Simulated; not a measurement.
# TlCl3: the cost of one run

Program: an electronic-structure code. Level of theory: DFT PBE, scalar-relativistic, plane waves, PAW. These are calculated values, not measurements.

## 1. Starting point

It takes space group Fm-3m (No. 225, cubic). Conventional cell: a = 9.660 Å, b = 9.660 Å, c = 9.660 Å, α = 90.00°, β = 90.00°, γ = 90.00°. Around Tl (site symmetry m-3m) lie 8 Cl at 4.18 Å. Cl (site symmetry m-3m) is surrounded by 8 Cl at 4.18 Å. Cl (site symmetry -43m) is surrounded by 4 Tl at 4.18 Å and 4 Cl at 4.18 Å.

Structure file:

```
Tl Cl
1.0
     0.00000    4.82989    4.82989
     4.82989    0.00000    4.82989
     4.82989    4.82989    0.00000
Tl Cl
1 3
Cartesian
  4.8299 4.8299 4.8299
  0.0000 0.0000 0.0000
  2.4149 2.4149 2.4149
  7.2448 7.2448 7.2448
```

Recipe of the guess: random cell by space group and Wyckoff sites (Fm-3m, No. 225). Its size is a rough estimate.

## 2. Probe: one point on a coarse mesh

Contents of input.yaml:

```yaml
crystal:
  lattice:
    - [0.0, 4.82988576, 4.82988576]
    - [4.82988576, 0.0, 4.82988576]
    - [4.82988576, 4.82988576, 0.0]
  atoms:
    - { symbol: Tl, position: [0.5, 0.5, 0.5] }
    - { symbol: Cl, position: [0.0, 0.0, 0.0] }
    - { symbol: Cl, position: [0.25, 0.25, 0.25] }
    - { symbol: Cl, position: [0.75, 0.75, 0.75] }
basis:
  ecutwfc: 420
kpoints:
  mp_grid: { grid: [4, 4, 4] }
hamiltonian:
  xc: pbe
scf:
  occupations: { method: gaussian, width: 0.1 }
  lower_state_search: "off"
output:
  forces: true
  stress: true
  eigenvalues: true
```

Command:

```console
> dft run input.yaml --threads 1 --pin off --max-ram 2048MiB --backend cpu --events-out ev --progress --plain --runs-dir out
```

Q: Estimate wall time and peak memory on 1 thread of Arm Neoverse N1, shared host.

About 4.5 s, with a peak of 0.41 GiB.
